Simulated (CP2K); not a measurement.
**C6H4F2 (1,2-difluorobenzene) at GFN1-xTB**

What is the energy difference between two shapes of C6H4F2 (1,2-difluorobenzene) at GFN1-xTB? 

Program for the calculation: CP2K 2026.2.

4 further runs of the same task are left out: 3 that didn't finish, 1 set aside as unsound or not needed.

### 1 Starting point

C6H4F2 has 12 atoms, charge 0, and is taken as a singlet. As SMILES, `Fc1ccccc1F`. The shape is that of a GFN2-xTB optimisation.

Bond lengths: F1–C2 1.344 Å, C2–C3 1.383 Å, C3–C4 1.384 Å, C4–C5 1.384 Å, C5–C6 1.384 Å, C2–C7 1.389 Å, C6–C7 1.383 Å, C7–F8 1.344 Å, C3–H9 1.078 Å, C4–H10 1.079 Å, C5–H11 1.079 Å, C6–H12 1.078 Å. Some angles: F1–C2–C3 119.6°, F1–C2–C7 120.2°, C3–C2–C7 120.2°, C2–C3–C4 119.5°, C3–C4–C5 120.3°, C4–C5–C6 120.3°, C5–C6–C7 119.5°, C2–C7–C6 120.3°, C2–C7–F8 120.2°, C6–C7–F8 119.5°.

### 2 Energy and gradient at GFN1-xTB

File gas.inp:

```
&GLOBAL
 PROJECT_NAME gas
 RUN_TYPE ENERGY_FORCE
 PRINT_LEVEL MEDIUM
&END GLOBAL

&FORCE_EVAL
 METHOD QS
 &DFT
  CHARGE 0
  MULTIPLICITY 1
  &QS
   METHOD XTB
   EPS_DEFAULT 1.0E-10
   &XTB
    GFN_TYPE 1
    CHECK_ATOMIC_CHARGES F
   &END XTB
  &END QS
  &POISSON
   PERIODIC NONE
   POISSON_SOLVER ANALYTIC
  &END POISSON
  ! SCF settings
  &SCF
   SCF_GUESS ATOMIC
   EPS_SCF 1.0E-06
   MAX_SCF 80
   &DIAGONALIZATION
    ALGORITHM STANDARD
   &END DIAGONALIZATION
   &MIXING
    METHOD BROYDEN_MIXING
    ALPHA 0.2
    NBUFFER 8
   &END MIXING
  &END SCF
  ! extra output
  &PRINT
   &MOMENTS
    PERIODIC F
    REFERENCE COM
    MAX_MOMENT 1
   &END MOMENTS
   &MO ON
    ENERGIES T
    OCCUPATION_NUMBERS T
    NDIGITS 6
    &EACH
     QS_SCF 0
    &END EACH
    ADD_LAST NUMERIC
   &END MO
   &HIRSHFELD OFF
   &END HIRSHFELD
  &END PRINT
 &END DFT
 &SUBSYS
  ! box in angstrom
  &CELL
   ABC [angstrom] 11.4 12.4 12.4
   PERIODIC NONE
  &END CELL
  &COORD
   F      6.247175     5.013220     8.420560
   C      5.979505     5.653060     7.269430
   C      6.656725     6.819540     6.963310
   C      6.379435     7.476920     5.776940
   C      5.431955     6.971720     4.903010
   C      4.752575     5.804650     5.207670
   C      5.028415     5.146570     6.392540
   F      4.369895     4.013290     6.690010
   H      7.389605     7.195610     7.658900
   H      6.907335     8.386710     5.537900
   H      5.217765     7.485930     3.979440
   H      4.010395     5.393150     4.542490
  &END COORD
 &END SUBSYS
 ! extra output
 &PRINT
  &FORCES ON
  &END FORCES
 &END PRINT
&END FORCE_EVAL
```

The run is started by

```console
OMP_NUM_THREADS=1 cp2k.psmp -i gas.inp -o gas.out
```

The program printed, cut to the lines that bear on the results:

```text
CP2K| version string:                                       CP2K version 2026.2
[...]
 GLOBAL| Method name                                                        CP2K
[...]
 GLOBAL| Run type                                                   ENERGY_FORCE
[...]
                             - Atoms:                                         12
[...]
                             - Spherical basis functions:                     40
[...]
 Number of electrons:                                                         42
[...]
     1 NoMix/Diag. 0.20E+00    0.0     0.41090534       -25.0122457914 -2.50E+01
[...]
    27 Broy./Diag. 0.20E+00    0.0     0.00000057       -25.1030652768 -1.06E-06
  *** SCF run converged in    27 steps ***
[...]
 TB_DIPOLE| Moment [Debye]          0.55845226       2.53565164      -2.07097308
 TB_DIPOLE| Derivative [a.u.]       0.00000000       0.00000000       0.00000000
[...]
 ENERGY| Total FORCE_EVAL ( QS ) energy [hartree]            -25.103065542683417
 FORCES| Atomic forces [hartree/bohr]
 FORCES|   Atom     x               y               z               |f|
 FORCES|      1 -1.76881588E-03  4.64076749E-03 -8.06987757E-03   9.47567183E-03
 FORCES|      2 -4.35570161E-04 -5.26603992E-03  5.45035729E-03   7.59126422E-03
 FORCES|      3 -2.02000919E-04 -3.13358834E-03  3.44287754E-03   4.65978390E-03
 FORCES|      4  2.47552842E-04  5.67327714E-04 -2.93346909E-04   6.84978506E-04
 FORCES|      5  2.20228796E-05  4.70770809E-04 -4.61246386E-04   6.59437936E-04
 FORCES|      6 -1.35673680E-03 -3.82152627E-03  2.31574925E-03   4.66984929E-03
 FORCES|      7 -2.20386970E-03 -6.36745237E-03  3.91419480E-03   7.79245868E-03
 FORCES|      8  4.56193476E-03  8.01341027E-03 -2.24726845E-03   9.49084866E-03
 FORCES|      9  2.25977893E-03  1.34068542E-03  1.81502173E-03   3.19348432E-03
 FORCES|     10  1.55543331E-03  2.80094692E-03 -8.46192034E-04   3.31371655E-03
 FORCES|     11 -6.13483945E-04  1.67177309E-03 -2.89000181E-03   3.39459840E-03
 FORCES|     12 -2.06624532E-03 -9.17074809E-04 -2.13026746E-03   3.10619306E-03
 FORCES| Sum    -2.67147415E-16  1.83121747E-16 -8.23993651E-18
[...]
```

Wall time 0.92 s (1 thread of Intel Xeon 6975P-C (Granite Rapids), shared host); peak memory 0.19 GiB.

### 3 The distorted shape, same level

File calc.inp:

```
&GLOBAL
   PROJECT_NAME calc
   RUN_TYPE ENERGY_FORCE
   PRINT_LEVEL MEDIUM
&END GLOBAL
&FORCE_EVAL
   METHOD QUICKSTEP
   &DFT
      &QS
         METHOD XTB
         EPS_DEFAULT 1.0E-10
         &XTB
            GFN_TYPE 1
            CHECK_ATOMIC_CHARGES F
         &END XTB
      &END QS
      &POISSON
         PERIODIC NONE
         POISSON_SOLVER ANALYTIC
      &END POISSON
      &SCF
         SCF_GUESS ATOMIC
         EPS_SCF 1.0E-06
         MAX_SCF 80
         &DIAGONALIZATION
            ALGORITHM STANDARD
         &END DIAGONALIZATION
         &MIXING
            METHOD BROYDEN_MIXING
            ALPHA 0.2
            NBUFFER 8
         &END MIXING
      &END SCF
      &PRINT
         &MOMENTS
            PERIODIC F
            REFERENCE COM
            MAX_MOMENT 1
         &END MOMENTS
         &MO ON
            ENERGIES T
            OCCUPATION_NUMBERS T
            NDIGITS 6
            &EACH
               QS_SCF 0
            &END EACH
            ADD_LAST NUMERIC
         &END MO
         &HIRSHFELD OFF
         &END HIRSHFELD
      &END PRINT
   &END DFT
   &SUBSYS
      &CELL
         ABC 11.4 12.4 12.4
         PERIODIC NONE
      &END CELL
      &COORD
         F      6.247175     5.013220     8.420560
         C      5.979505     5.653060     7.269430
         C      6.656725     6.819540     6.963310
         C      6.379435     7.476920     5.776940
         C      5.431955     6.971720     4.903010
         C      4.724982     5.870480     5.089143
         C      5.028415     5.146570     6.392540
         F      4.369895     4.013290     6.690010
         H      7.389605     7.195610     7.658900
         H      6.907335     8.386710     5.537900
         H      5.217765     7.485930     3.979440
         H      4.010395     5.393150     4.542490
      &END COORD
   &END SUBSYS
   &PRINT
      &FORCES ON
      &END FORCES
   &END PRINT
&END FORCE_EVAL
```

The run is started by

```console
OMP_NUM_THREADS=1 cp2k.psmp -i calc.inp -o calc.out
```

The program printed, cut to the lines that bear on the results:

```text
CP2K| version string:                                       CP2K version 2026.2
[...]
 GLOBAL| Method name                                                        CP2K
[...]
 GLOBAL| Run type                                                   ENERGY_FORCE
[...]
                             - Atoms:                                         12
[...]
                             - Spherical basis functions:                     40
[...]
 Number of electrons:                                                         42
[...]
     1 NoMix/Diag. 0.20E+00    0.0     0.41005294       -24.9969698917 -2.50E+01
[...]
    42 Broy./Diag. 0.20E+00    0.0     0.00000044       -25.0830202170 -9.10E-07
  *** SCF run converged in    42 steps ***
[...]
 TB_DIPOLE| Moment [Debye]          0.51382469       2.53396567      -2.13764008
 TB_DIPOLE| Derivative [a.u.]       0.00000000       0.00000000       0.00000000
[...]
 ENERGY| Total FORCE_EVAL ( QS ) energy [hartree]            -25.083019976928991
 FORCES| Atomic forces [hartree/bohr]
 FORCES|   Atom     x               y               z               |f|
 FORCES|      1 -1.63984475E-03  4.36854948E-03 -7.55871358E-03   8.88298746E-03
 FORCES|      2 -1.48653051E-02 -1.51209284E-02 -5.35329370E-03   2.18695570E-02
 FORCES|      3  2.21772892E-03  7.33234485E-03 -4.92954299E-03   9.10944546E-03
 FORCES|      4  8.35939287E-03 -1.35625674E-03  1.44054822E-02   1.67103800E-02
 FORCES|      5  8.36009133E-03  3.79093867E-02 -3.09331798E-02   4.96374288E-02
 FORCES|      6  2.65790014E-02 -6.66745287E-02  1.17922432E-01   1.38049397E-01
 FORCES|      7 -8.50580871E-03  2.25494440E-02 -3.91940604E-02   4.60108745E-02
 FORCES|      8  5.35696730E-03  1.22935377E-02 -5.97603113E-03   1.46813186E-02
 FORCES|      9  2.32179899E-03  1.41159202E-03  1.83079841E-03   3.27645622E-03
 FORCES|     10  1.03573196E-03  2.40476814E-03 -1.18517036E-03   2.87407016E-03
 FORCES|     11  3.71939804E-03  9.48800378E-03 -5.26342843E-03   1.14699528E-02
 FORCES|     12 -3.29391522E-02 -1.46059128E-02 -3.37652920E-02   4.93803137E-02
 FORCES| Sum    -4.78783679E-16 -1.12757026E-16  7.14706072E-16
[...]
```

Wall time 0.88 s (1 thread of Intel Xeon 6975P-C (Granite Rapids), shared host); peak memory 0.19 GiB.

### 4 What came out

Level: GFN1-xTB.

| quantity | value |
| --- | --- |
| first shape: total energy | -25.10307 Eh |
| first shape: dipole moment (from atomic charges alone) | 3.32 D |
| first shape: HOMO energy | -12.19 eV |
| first shape: dispersion energy | -12.72 kJ/mol |
| first shape: largest force on an atom | 0.488 eV/Å |
| distorted shape: total energy | -25.08302 Eh |
| distorted shape: dipole moment (from atomic charges alone) | 3.35 D |
| distorted shape: HOMO energy | -12.02 eV |
| distorted shape: dispersion energy | -12.71 kJ/mol |
| distorted shape: largest force on an atom | 7.099 eV/Å |
| energy change with the atoms displaced | 0.545 eV |

What this shows: The first shape isn't relaxed at this level, so the change isn't measured from a minimum. The largest force (first shape) is 0.49 eV/Å: the shape isn't a stationary point for this species at this level. The dipole (first shape) comes from point charges on the atoms alone, without atomic dipoles, so it is partial. The dipole (distorted shape) comes from point charges on the atoms alone, without atomic dipoles, so it is partial.
